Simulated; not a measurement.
# Ti2O: one candidate structure

Where does Ti2O go from the start given, anti-beta-cristobalite type (Fd-3m, No. 227)?

Method: DFT PBE, scalar-relativistic, plane waves, PAW.

## 1. The structure to begin with

Symmetry: Fd-3m, No. 227, cubic system. The conventional cell has a = 7.027 Å, b = 7.027 Å, c = 7.027 Å, α = 90.00°, β = 90.00°, γ = 90.00°. Around Ti (site symmetry -3m) lie 2 O at 1.52 Å. O (site symmetry -43m) has 4 Ti at 1.52 Å as nearest neighbours.

Coordinates:

```
Ti O
1.0
     0.00000    3.51340    3.51340
     3.51340    0.00000    3.51340
     3.51340    3.51340    0.00000
Ti O
4 2
Direct
  0.62500 0.62500 0.62500
  0.12500 0.62500 0.62500
  0.62500 0.62500 0.12500
  0.62500 0.12500 0.62500
  0.50000 0.50000 0.50000
  0.75000 0.75000 0.75000
```

This is candidate A: anti-beta-cristobalite type (Fd-3m, No. 227).

## 2. Probe: one point at the start (candidate A)

input.yaml

```yaml
crystal:
  lattice:
    - [0.0, 3.5134035966, 3.5134035966]
    - [3.5134035966, 0.0, 3.5134035966]
    - [3.5134035966, 3.5134035966, 0.0]
  atoms:
    - { symbol: Ti, position: [0.625, 0.625, 0.625], spin: 1.0 }
    - { symbol: Ti, position: [0.125, 0.625, 0.625], spin: 1.0 }
    - { symbol: Ti, position: [0.625, 0.625, 0.125], spin: 1.0 }
    - { symbol: Ti, position: [0.625, 0.125, 0.625], spin: 1.0 }
    - { symbol: O, position: [0.5, 0.5, 0.5] }
    - { symbol: O, position: [0.75, 0.75, 0.75] }
basis:
  ecutwfc: 420
kpoints:
  mp_grid: { grid: [4, 4, 4] }
hamiltonian:
  xc: pbe
scf:
  occupations: { method: gaussian, width: 0.1 }
  lower_state_search: "off"
output:
  forces: true
  stress: true
  eigenvalues: true
  populations: true
magnetization:
  spin_polarized: true
```

Run with:

```bash
dft run input.yaml --threads 1 --pin off --max-ram 2560MiB --backend cpu --events-out ev --progress --plain --runs-dir out
```

Output, cut to the lines that bear on the results:

```text
[...]
SCF converged after 18 iterations
Magnetization: -0.0000 μB (30.0000 up, 30.0000 down)
Absolute magnetization: 0.0000 μB (∫|ρ↑−ρ↓|, with the PAW one-centre terms)
Spin contamination: 0.0000 ħ² per cell (⟨S²⟩ above its minimum at these occupations)
Per-site moments (μB) at R_I (Å): [(-8.741863311589912e-8, 0.627556208483163), (-8.741863310486796e-8, 0.627556208483163), (-8.741863310841634e-8, 0.627556208483163), (-8.741863317245261e-8, 0.627556208483163), (-4.1549420638752024e-8, 0.627556208483163), (-4.154942063513006e-8, 0.627556208483163)]
Free energy (F): -11103.301030 eV
[...]
E sigma→0 (E₀):  -11103.291133 eV
Entropy (-TS):   -0.019793 eV (-3.299 meV/atom)
[...]
  atom   4  Ti     0.00000000    -0.00000000     0.00000000
  atom   5  O      0.00000000    -0.00000000     0.00000000
  atom   6  O      0.00000000    -0.00000000     0.00000000
[...]
--- Stress (GPa, compression-positive) ---
      174.168149      -0.000000      -0.000000
       -0.000000     174.168149       0.000000
       -0.000000       0.000000     174.168149
  P = ⅓ Tr σ = 174.1681 GPa (1741.681 kbar)
--- Band table (eV; the first three rows and the last of 16) ---
[...]
--- Löwdin populations: 6 sites ---
  site symbol       q [e]    m [muB]
     0     Ti     11.8847    -0.0000
     1     Ti     11.8847    -0.0000
     2     Ti     11.8847    -0.0000
     3     Ti     11.8847    -0.0000
     4      O      6.0777     0.0000
     5      O      6.0777     0.0000
  spilling = 0.005099 (of n_electrons = 60.000000)
```

Wall time 8.3 s (1 thread of Arm Neoverse V2, shared host); peak memory 0.36 GiB.

Site by site:

```
atom  Löwdin electrons
 Ti1             11.88
 Ti2             11.88
 Ti3             11.88
 Ti4             11.88
  O5              6.08
  O6              6.08
```

The Löwdin counts miss 0.31 of the 60 electrons, which the atomic orbitals do not span, so they are no charges.

From the probe: pressure 174.2 GPa, largest force 0.00 eV/Å, gap on this mesh none (metal). With stress or forces this large, a rough relaxation on a coarse mesh goes ahead of the careful one.

(Part 1 of 3 ends here.)
